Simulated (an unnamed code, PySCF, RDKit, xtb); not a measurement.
**C2H9FSi4: ranking a sample of isomers**

A sample of isomers of C2H9FSi4 is drawn. Aim: find which of them has the lowest free energy at 298.15 K, then its properties. The sample is small against all isomers, and the most stable one of this formula need not be in it.

The funnel: GFN2-xTB relaxations, single points with a density functional, relaxations at B3LYP/def2-SVP, harmonic vibrations (at GFN2-xTB), and a last energy at a higher level. All values are calculated.

## (1) Drawing up candidates

Isomers were taken from a list of plausible structures; this is a sample, not all of them. That gives 7 candidates.

Candidates are built by distance geometry, with a force field where one applies, in up to four conformers (letters a to d).

## (2) First filter: tight binding

All 17 starts are relaxed the same way. One of them, c378a (taken from a list of plausible isomers, embedded by distance geometry and MMFF94), in full:

Input file start.xyz:

```xyz
16
c378a
C      1.472984     0.965234     1.369403
C      0.491712     0.414109     2.154645
F      1.671176    -0.121891    -1.209221
Si     0.774915     0.872495    -0.363069
Si     3.148366     1.724895     1.828598
Si    -0.813784    -0.052015     0.852439
Si    -1.030075    -2.248490     0.443524
H      0.632381     2.200192    -0.983484
H      3.407106     2.945084     0.947423
H      3.206774     2.135943     3.241470
H      4.251565     0.707729     1.577129
H      0.428263     0.304208     3.258092
H     -2.110584     0.785644     1.047852
H      0.337067    -2.943965     0.428181
H     -1.664824    -2.496741    -0.867142
H     -1.858493    -2.884318     1.531271
```

The run is started by

```bash
$ xtb start.xyz --gfn 2 --opt
```

What it wrote (excerpt; [...] marks lines left out):

```text
* xtb version 6.7.1
[...]
          :  # basis functions                  61          :
[...]
          :  # electrons                        40          :
[...]
          :  Hamiltonian                  GFN2-xTB          :
[...]
          :  net charge                          0          :
          :  unpaired electrons                  0          :
[...]
   *** convergence criteria satisfied after 16 iterations ***
[...]
   *** GEOMETRY OPTIMIZATION CONVERGED AFTER 25 ITERATIONS ***
[...]
   *** convergence criteria satisfied after 3 iterations ***
[...]
         ::                     SUMMARY                     ::
         :::::::::::::::::::::::::::::::::::::::::::::::::::::
         :: total energy             -20.492861760498 Eh    ::
         :: gradient norm              0.000443839315 Eh/a0 ::
         :: HOMO-LUMO gap              2.738557885530 eV    ::
         ::.................................................::
         :: SCC energy               -20.684784250252 Eh    ::
         :: -> isotropic ES            0.050267571815 Eh    ::
         :: -> anisotropic ES          0.001609285771 Eh    ::
         :: -> anisotropic XC          0.009009809751 Eh    ::
         :: -> dispersion             -0.014424994768 Eh    ::
         :: repulsion energy           0.191922489754 Eh    ::
         :: add. restraining           0.000000000000 Eh    ::
         :: total charge              -0.000000000000 e     ::
         :::::::::::::::::::::::::::::::::::::::::::::::::::::
[...]
        20        2.0000           -0.3447424              -9.3809 (HOMO)
        21                         -0.2441022              -6.6424 (LUMO)
[...]
          | TOTAL ENERGY              -20.492861760498 Eh   |
          | GRADIENT NORM               0.000443839315 Eh/α |
          | HOMO-LUMO GAP               2.738557885530 eV   |
           -------------------------------------------------
[...]
```

Hardware: 2 threads of Intel Xeon at 2.70GHz, shared host.

## (3) The minima found

17 of the 17 relaxations converged. 17 distinct structures remain:

```csv
label,start,SMILES after,spin,energy (kcal/mol)
c378a,drawn,F[Si@@H]1C([SiH3])=C[Si@@H]1[SiH3],singlet,0.0
c511a,drawn,F[Si@@H]1C([SiH3])=C[Si@H]1[SiH3],singlet,0.8
c020d,drawn,C#C[SiH2][Si@@H](F)[SiH2][SiH3],singlet,13.2
c020a,drawn,C#C[SiH2][Si@@H](F)[SiH2][SiH3],singlet,13.2
c781c,drawn,C=C[Si@@H]1[SiH2][SiH2][Si@@H]1F,singlet,13.4
c781b,drawn,C=C[Si@@H]1[SiH2][SiH2][Si@@H]1F,singlet,13.7
c781a,drawn,C=C[Si@@H]1[SiH2][SiH2][Si@@H]1F,singlet,13.7
c535a,drawn,C#C[SiH2][Si](F)([SiH3])[SiH3],singlet,14.2
c020b,drawn,C#C[SiH2][Si@@H](F)[SiH2][SiH3],singlet,14.3
c398b,drawn,C=C[Si]1(F)[SiH2][SiH2][SiH2]1,singlet,14.3
c396b,drawn,C#C[Si@H](F)[SiH2][SiH2][SiH3],singlet,14.4
c396a,drawn,C#C[Si@H](F)[SiH2][SiH2][SiH3],singlet,14.6
c535b,drawn,C#C[SiH2][Si](F)([SiH3])[SiH3],singlet,14.8
c020c,drawn,C#C[SiH2][Si@@H](F)[SiH2][SiH3],singlet,14.8
c398a,drawn,C=C[Si]1(F)[SiH2][SiH2][SiH2]1,singlet,14.9
c396d,drawn,C#C[Si@H](F)[SiH2][SiH2][SiH3],singlet,15.9
c396c,drawn,C#C[Si@H](F)[SiH2][SiH2][SiH3],singlet,16.0
```

## (4) Second filter: single points

A choice of the minima (the low ones first, few conformers of a pattern, up to a cap) and the lowest that fell apart get a single point at r2SCAN-D4/def2-SVP on the tight-binding geometry, and one at HF/STO-3G for comparison. The lowest singlets are also tried as triplets at the same geometry (label ending in t). Within 30 kcal/mol but not screened, among others: c781a, c020b, c020c, c396d, c396c. The first, c378a:

Input file input.yaml:

```yaml
crystal:
  periodic: [false, false, false]
  atoms:
    - symbol: C
      position_ang: [1.547109, 1.078632, 1.248484]
    - symbol: C
      position_ang: [0.609267, 0.427618, 1.963675]
    - symbol: F
      position_ang: [1.781843, 0.067989, -1.479350]
    - symbol: Si
      position_ang: [0.857400, 1.021352, -0.535033]
    - symbol: Si
      position_ang: [3.132114, 1.821960, 1.928272]
    - symbol: Si
      position_ang: [-0.737357, -0.130674, 0.728600]
    - symbol: Si
      position_ang: [-1.186655, -2.401315, 0.629294]
    - symbol: H
      position_ang: [0.922897, 2.263173, -1.298645]
    - symbol: H
      position_ang: [3.198824, 3.228274, 1.514019]
    - symbol: H
      position_ang: [3.135897, 1.738425, 3.392757]
    - symbol: H
      position_ang: [4.278332, 1.086407, 1.386348]
    - symbol: H
      position_ang: [0.682965, 0.266498, 3.031355]
    - symbol: H
      position_ang: [-1.975366, 0.651041, 0.966808]
    - symbol: H
      position_ang: [0.033477, -3.205631, 0.538387]
    - symbol: H
      position_ang: [-2.002669, -2.709973, -0.549706]
    - symbol: H
      position_ang: [-1.933529, -2.895664, 1.791845]
basis:
  gaussian: {orbitals: def2-SVP}
hamiltonian: {xc: r2scan, dispersion: d4}
scf: {lower_state_search: "off"}
```

The run is started by

```bash
$ dft run input.yaml --threads 2 --pin off --max-ram 5220MiB --events-out events.jsonl --progress --plain --runs-dir runs
```

What it wrote (excerpt; [...] marks lines left out):

```text
Warning: RAYON_NUM_THREADS=2 ignored (pool sized by the plan → 2); use --threads N
Functional definition: r2SCAN
  name "r2SCAN"
[...]
1770 factors; their error is unknown
[...]
mean field -36429.17363414 eV, -1338.7474384740 hartree, gradient 6.7e-6 eV, S^2 0.000000; 0 other end points of the search recorded, 0 dependent functions left out
reference -36429.17364856 eV, -1338.7474390037 hartree; 43, 43 occupied and 116, 116 virtual orbitals, 1770 factors
Total energy: -36429.30241281 eV, -1338.7521710027 hartree
Checks for a lower state left out: stability, starts, cluster_reference, orbital_swaps, neighbouring_geometries, increment
```

Wall time 4.2 s (2 threads of Intel Xeon at 2.70GHz, shared host).

Relative energies in kcal/mol, each column from its lowest structure that stays in one piece:

```csv
label,SMILES,spin,GFN2-xTB,HF/STO-3G,r2SCAN-D4/def2-SVP
c398a,C=C[Si]1(F)[SiH2][SiH2][SiH2]1,singlet,14.9,0.0,0.0
c398b,C=C[Si]1(F)[SiH2][SiH2][SiH2]1,singlet,14.3,1.8,1.9
c781c,C=C[Si@@H]1[SiH2][SiH2][Si@@H]1F,singlet,13.4,5.6,4.8
c781b,C=C[Si@@H]1[SiH2][SiH2][Si@@H]1F,singlet,13.7,4.9,4.9
c511a,F[Si@@H]1C([SiH3])=C[Si@H]1[SiH3],singlet,0.8,10.7,9.8
c378a,F[Si@@H]1C([SiH3])=C[Si@@H]1[SiH3],singlet,0.0,11.9,10.5
c396a,C#C[Si@H](F)[SiH2][SiH2][SiH3],singlet,14.6,20.4,28.9
c396b,C#C[Si@H](F)[SiH2][SiH2][SiH3],singlet,14.4,20.3,28.9
c535a,C#C[SiH2][Si](F)([SiH3])[SiH3],singlet,14.2,23.9,34.1
c535b,C#C[SiH2][Si](F)([SiH3])[SiH3],singlet,14.8,23.6,34.3
c020a,C#C[SiH2][Si@@H](F)[SiH2][SiH3],singlet,13.2,23.1,34.4
c020d,C#C[SiH2][Si@@H](F)[SiH2][SiH3],singlet,13.2,23.4,35.6
c398at,C=C[Si]1(F)[SiH2][SiH2][SiH2]1,triplet,–,–,82.9
c781ct,C=C[Si@@H]1[SiH2][SiH2][Si@@H]1F,triplet,–,–,84.5
```

Measured from c398a, GFN2-xTB misplaces c020d by 37 kcal/mol against r2SCAN-D4/def2-SVP, so minima dropped on its energies alone could hide the lowest isomer.

## (5) Third filter: density-functional geometries

4 candidates are relaxed at B3LYP/def2-SVP (chosen among the lowest in one piece, one conformer a pattern). The first, c398a:

Input file input.yaml:

```yaml
crystal:
  periodic: [false, false, false]
  atoms:
    - {symbol: C, position_ang: [-1.716611, 1.151842, 2.879425]}
    - {symbol: C, position_ang: [-0.678633, 1.269438, 2.063343]}
    - {symbol: F, position_ang: [-0.448021, -1.490984, 1.946502]}
    - {symbol: Si, position_ang: [0.290790, -0.164031, 1.334919]}
    - {symbol: Si, position_ang: [0.541968, -0.307245, -1.007813]}
    - {symbol: Si, position_ang: [2.881743, -0.334528, -0.701458]}
    - {symbol: Si, position_ang: [2.628797, -0.251044, 1.644888]}
    - {symbol: H, position_ang: [-2.079848, 0.184560, 3.186022]}
    - {symbol: H, position_ang: [-2.248159, 2.003683, 3.276462]}
    - {symbol: H, position_ang: [-0.347740, 2.262608, 1.782987]}
    - {symbol: H, position_ang: [-0.008734, 0.817991, -1.777695]}
    - {symbol: H, position_ang: [-0.043133, -1.477750, -1.675222]}
    - {symbol: H, position_ang: [3.607840, 0.797137, -1.297018]}
    - {symbol: H, position_ang: [3.601514, -1.494804, -1.243961]}
    - {symbol: H, position_ang: [3.164824, -1.392923, 2.397619]}
    - {symbol: H, position_ang: [3.227640, 0.904254, 2.329661]}
basis:
  gaussian: {orbitals: def2-SVP}
hamiltonian: {xc: {name: B3LYP}}
scf: {lower_state_search: "off"}
relax: {f_tol: 0.006}
```

The run is started by

```bash
$ dft run input.yaml --threads 2 --pin off --max-ram 5220MiB --events-out events.jsonl --progress --plain --runs-dir runs
```

What it wrote:

```text
Warning: RAYON_NUM_THREADS=2 ignored (pool sized by the plan → 2); use --threads N
The last accepted step is kept in runs//last_step.txt (removed where the run ends without a failure and the disk answers)
Functional definition: B3LYP
  name "B3LYP"
  parameter a0 = 0.2
  parameter ax = 0.72
  parameter ac = 0.81
  exchange = (1 - a0 - ax)*slater_x + ax*b88_x + a0*exact_x
  correlation = (1 - ac)*vwn_rpa_c + ac*lyp_c
these checks for a lower state are left out or cut short: stability, starts, cluster_reference, orbital_swaps, neighbouring_geometries, increment
1654 factors; integrals over basis functions are off by at most 3.2e-4 eV
mean field evaluation 1: about -36430.2061 eV, gradient 5.3e1 eV
mean field evaluation 2: about -36423.6652 eV, gradient 7.6e1 eV
mean field evaluation 4: about -36436.9570 eV, gradient 5.5e0 eV
mean field evaluation 8: about -36437.0369 eV, gradient 1.2e-1 eV
mean field evaluation 16: about -36437.0369 eV, gradient 3.6e-6 eV
mean field -36437.03694089 eV, -1339.0364096668 hartree, gradient 3.8e-6 eV, S^2 0.000000; 0 other end points of the search recorded, 0 dependent functions left out
the calculation of the forces begins
reference -36437.03728196 eV, -1339.0364222010 hartree; 43, 43 occupied and 116, 116 virtual orbitals, 1654 factors
relax step   1: F+E_penalty+E_count = -36437.03694089 eV  Δ(F+E_penalty+E_count) = +0.000e0 eV  max|allowed force component| = 8.620e-1 eV/Å  Δτ_max = 0.0000 Å  (15 SCF iters, accepted)
these checks for a lower state are left out or cut short: stability, starts, cluster_reference, orbital_swaps, neighbouring_geometries, increment
1654 factors; integrals over basis functions are off by at most 3.4e-4 eV
mean field -36437.17512406 eV, -1339.0414878047 hartree, gradient 1.2e-6 eV, S^2 0.000000; 0 other end points of the search recorded, 0 dependent functions left out
the calculation of the forces begins
reference -36437.17546918 eV, -1339.0415004878 hartree; 43, 43 occupied and 116, 116 virtual orbitals, 1654 factors
relax step   2: F+E_penalty+E_count = -36437.17512406 eV  Δ(F+E_penalty+E_count) = -1.382e-1 eV  max|allowed force component| = 3.611e-1 eV/Å  Δτ_max = 0.1199 Å  (19 SCF iters, accepted)
these checks for a lower state are left out or cut short: stability, starts, cluster_reference, orbital_swaps, neighbouring_geometries, increment
1654 factors; integrals over basis functions are off by at most 3.4e-4 eV
mean field evaluation 32: about -36437.1973 eV, gradient 2.2e-6 eV
mean field -36437.19731287 eV, -1339.0423032286 hartree, gradient 2.2e-6 eV, S^2 0.000000; 0 other end points of the search recorded, 0 dependent functions left out
the calculation of the forces begins
reference -36437.19765722 eV, -1339.0423158832 hartree; 43, 43 occupied and 116, 116 virtual orbitals, 1654 factors
relax step   3: F+E_penalty+E_count = -36437.19731287 eV  Δ(F+E_penalty+E_count) = -2.219e-2 eV  max|allowed force component| = 7.978e-2 eV/Å  Δτ_max = 0.0642 Å  (20 SCF iters, accepted)
[... from here on, the SCF cycles and remarks between the steps are left out ...]
relax step   4: F+E_penalty+E_count = -36437.19975644 eV  Δ(F+E_penalty+E_count) = -2.444e-3 eV  max|allowed force component| = 5.299e-2 eV/Å  Δτ_max = 0.0193 Å  (21 SCF iters, accepted)
relax step   5: F+E_penalty+E_count = -36437.19986855 eV  Δ(F+E_penalty+E_count) = -1.121e-4 eV  max|allowed force component| = 4.369e-2 eV/Å  Δτ_max = 0.0068 Å  (13 SCF iters, accepted)
relax step   6: F+E_penalty+E_count = -36437.19945712 eV  Δ(F+E_penalty+E_count) = +4.114e-4 eV  max|allowed force component| = 5.505e-2 eV/Å  Δτ_max = 0.0246 Å  (20 SCF iters, rejected (line search))
relax step   7: F+E_penalty+E_count = -36437.20024854 eV  Δ(F+E_penalty+E_count) = -3.800e-4 eV  max|allowed force component| = 1.887e-2 eV/Å  Δτ_max = 0.0119 Å  (15 SCF iters, accepted)
relax step   8: F+E_penalty+E_count = -36437.20078637 eV  Δ(F+E_penalty+E_count) = -5.378e-4 eV  max|allowed force component| = 1.287e-2 eV/Å  Δτ_max = 0.0316 Å  (20 SCF iters, accepted)
relax step   9: F+E_penalty+E_count = -36437.20298467 eV  Δ(F+E_penalty+E_count) = -2.198e-3 eV  max|allowed force component| = 6.494e-2 eV/Å  Δτ_max = 0.1468 Å  (19 SCF iters, accepted)
relax step  10: F+E_penalty+E_count = -36437.20057265 eV  Δ(F+E_penalty+E_count) = +2.412e-3 eV  max|allowed force component| = 1.793e-1 eV/Å  Δτ_max = 0.1713 Å  (18 SCF iters, rejected (line search))
relax step  11: F+E_penalty+E_count = -36437.20510770 eV  Δ(F+E_penalty+E_count) = -2.123e-3 eV  max|allowed force component| = 7.672e-2 eV/Å  Δτ_max = 0.0837 Å  (19 SCF iters, accepted)
relax step  12: F+E_penalty+E_count = -36437.20578592 eV  Δ(F+E_penalty+E_count) = -6.782e-4 eV  max|allowed force component| = 1.098e-1 eV/Å  Δτ_max = 0.0971 Å  (19 SCF iters, accepted)
relax step  13: F+E_penalty+E_count = -36437.21000705 eV  Δ(F+E_penalty+E_count) = -4.221e-3 eV  max|allowed force component| = 1.734e-1 eV/Å  Δτ_max = 0.1489 Å  (18 SCF iters, accepted)
relax step  14: F+E_penalty+E_count = -36437.21343657 eV  Δ(F+E_penalty+E_count) = -3.430e-3 eV  max|allowed force component| = 1.670e-1 eV/Å  Δτ_max = 0.0491 Å  (19 SCF iters, accepted)
relax step  15: F+E_penalty+E_count = -36437.21685040 eV  Δ(F+E_penalty+E_count) = -3.414e-3 eV  max|allowed force component| = 1.609e-1 eV/Å  Δτ_max = 0.0523 Å  (19 SCF iters, accepted)
relax step  16: F+E_penalty+E_count = -36437.22074954 eV  Δ(F+E_penalty+E_count) = -3.899e-3 eV  max|allowed force component| = 1.444e-1 eV/Å  Δτ_max = 0.0735 Å  (19 SCF iters, accepted)
relax step  17: F+E_penalty+E_count = -36437.22791392 eV  Δ(F+E_penalty+E_count) = -7.164e-3 eV  max|allowed force component| = 1.436e-1 eV/Å  Δτ_max = 0.1949 Å  (18 SCF iters, accepted)
relax step  18: F+E_penalty+E_count = -36437.23093496 eV  Δ(F+E_penalty+E_count) = -3.021e-3 eV  max|allowed force component| = 1.366e-1 eV/Å  Δτ_max = 0.0648 Å  (19 SCF iters, accepted)
relax step  19: F+E_penalty+E_count = -36437.23627093 eV  Δ(F+E_penalty+E_count) = -5.336e-3 eV  max|allowed force component| = 1.569e-1 eV/Å  Δτ_max = 0.1866 Å  (18 SCF iters, accepted)
relax step  20: F+E_penalty+E_count = -36437.23230689 eV  Δ(F+E_penalty+E_count) = +3.964e-3 eV  max|allowed force component| = 1.988e-1 eV/Å  Δτ_max = 0.1625 Å  (19 SCF iters, rejected (line search))
relax step  21: F+E_penalty+E_count = -36437.24019611 eV  Δ(F+E_penalty+E_count) = -3.925e-3 eV  max|allowed force component| = 8.188e-2 eV/Å  Δτ_max = 0.0780 Å  (20 SCF iters, accepted)
relax step  22: F+E_penalty+E_count = -36437.24092168 eV  Δ(F+E_penalty+E_count) = -7.256e-4 eV  max|allowed force component| = 9.682e-2 eV/Å  Δτ_max = 0.0395 Å  (20 SCF iters, accepted)
relax step  23: F+E_penalty+E_count = -36437.24215281 eV  Δ(F+E_penalty+E_count) = -1.231e-3 eV  max|allowed force component| = 6.062e-2 eV/Å  Δτ_max = 0.0233 Å  (20 SCF iters, accepted)
relax step  24: F+E_penalty+E_count = -36437.24254188 eV  Δ(F+E_penalty+E_count) = -3.891e-4 eV  max|allowed force component| = 5.074e-2 eV/Å  Δτ_max = 0.0196 Å  (14 SCF iters, accepted)
relax step  25: F+E_penalty+E_count = -36437.24281778 eV  Δ(F+E_penalty+E_count) = -2.759e-4 eV  max|allowed force component| = 2.838e-2 eV/Å  Δτ_max = 0.0271 Å  (20 SCF iters, accepted)
relax step  26: F+E_penalty+E_count = -36437.24289485 eV  Δ(F+E_penalty+E_count) = -7.707e-5 eV  max|allowed force component| = 1.379e-2 eV/Å  Δτ_max = 0.0181 Å  (14 SCF iters, accepted)
relax step  27: F+E_penalty+E_count = -36437.24290998 eV  Δ(F+E_penalty+E_count) = -1.513e-5 eV  max|allowed force component| = 6.952e-3 eV/Å  Δτ_max = 0.0029 Å  (13 SCF iters, accepted)
these checks for a lower state are left out or cut short: stability, starts, cluster_reference, orbital_swaps, neighbouring_geometries, increment
1654 factors; integrals over basis functions are off by at most 4.7e-4 eV
mean field -36437.24291889 eV, -1339.0439792188 hartree, gradient 1.5e-6 eV, S^2 0.000000; 0 other end points of the search recorded, 0 dependent functions left out
the calculation of the forces begins
reference -36437.24325225 eV, -1339.0439914697 hartree; 43, 43 occupied and 116, 116 virtual orbitals, 1654 factors
relax step  28: F+E_penalty+E_count = -36437.24291889 eV  Δ(F+E_penalty+E_count) = -8.912e-6 eV  max|allowed force component| = 4.044e-3 eV/Å  Δτ_max = 0.0023 Å  (12 SCF iters, accepted)
Total energy: -36437.24325225 eV, -1339.0439914697 hartree
Atom 0 at    -1.498549     1.467677     2.704433 Å, force    -0.000320    -0.001547    -0.002150 eV/Å
Atom 1 at    -0.451010     1.294398     1.884607 Å, force     0.001765    -0.003882    -0.001469 eV/Å
Atom 2 at    -0.747067    -1.496563     2.177449 Å, force     0.002464     0.001782    -0.002439 eV/Å
Atom 3 at     0.196648    -0.392775     1.411474 Å, force    -0.003524    -0.001901     0.004044 eV/Å
Atom 4 at     0.501547    -0.636336    -0.938293 Å, force    -0.000328     0.001035    -0.000294 eV/Å
Atom 5 at     2.719848     0.150972    -0.584290 Å, force    -0.001691    -0.001891     0.001866 eV/Å
Atom 6 at     2.556554    -0.580270     1.675048 Å, force    -0.000071     0.000948     0.000392 eV/Å
Atom 7 at    -2.031611     0.616410     3.141468 Å, force    -0.001418     0.001152     0.002041 eV/Å
Atom 8 at    -1.867579     2.464017     2.972787 Å, force     0.000449     0.001350     0.000614 eV/Å
Atom 9 at     0.049183     2.181728     1.472241 Å, force    -0.000143     0.001146     0.000308 eV/Å
Atom 10 at    -0.392571     0.101764    -1.878489 Å, force     0.000587     0.000103     0.000092 eV/Å
Atom 11 at     0.545576    -2.081888    -1.317903 Å, force    -0.000003     0.000116     0.000094 eV/Å
Atom 12 at     2.780887     1.642540    -0.664164 Å, force     0.000009     0.002480    -0.000295 eV/Å
Atom 13 at     3.802996    -0.438535    -1.423240 Å, force     0.002332    -0.001096    -0.002048 eV/Å
Atom 14 at     2.965875    -2.015863     1.759940 Å, force    -0.000118     0.000155     0.000025 eV/Å
Atom 15 at     3.243510     0.200927     2.745590 Å, force     0.000009     0.000049    -0.000782 eV/Å
Dipole moment:     0.064220     0.278191    -0.056726 e Å
Checks for a lower state left out: stability, starts, cluster_reference, orbital_swaps, neighbouring_geometries, increment
```

Run time: 3.6 min. Hardware: 2 threads of Intel Xeon at 2.70GHz, shared host.

Energy change by step (eV): 0.0000, -0.1382, -0.1604, -0.1628, -0.1629, -0.1625, -0.1633, -0.1638, -0.1660, -0.1636, -0.1682, -0.1688, -0.1731, -0.1765, -0.1799, -0.1838, -0.1910, -0.1940, -0.1993, -0.1954, -0.2033, -0.2040, -0.2052, -0.2056, -0.2059, -0.2060, -0.2060, -0.2060.

After the run. Bond lengths: C1–C2 1.341 Å, C2–Si4 1.868 Å, F3–Si4 1.642 Å, Si4–Si5 2.382 Å, Si5–Si6 2.380 Å, Si4–Si7 2.382 Å, Si6–Si7 2.380 Å, C1–H8 1.095 Å, C1–H9 1.096 Å, C2–H10 1.099 Å, Si5–H11 1.493 Å, Si5–H12 1.495 Å, Si6–H13 1.495 Å, Si6–H14 1.491 Å, Si7–H15 1.495 Å, Si7–H16 1.493 Å. Some angles: C1–C2–Si4 122.8°, C2–Si4–F3 106.8°, C2–Si4–Si5 112.7°, C2–Si4–Si7 112.7°, F3–Si4–Si5 117.7°, F3–Si4–Si7 117.7°, Si5–Si4–Si7 88.5°, Si4–Si5–Si6 86.5°, Si5–Si6–Si7 88.6°, Si4–Si7–Si6 86.5°.

(Continued in part 2 of 3.)
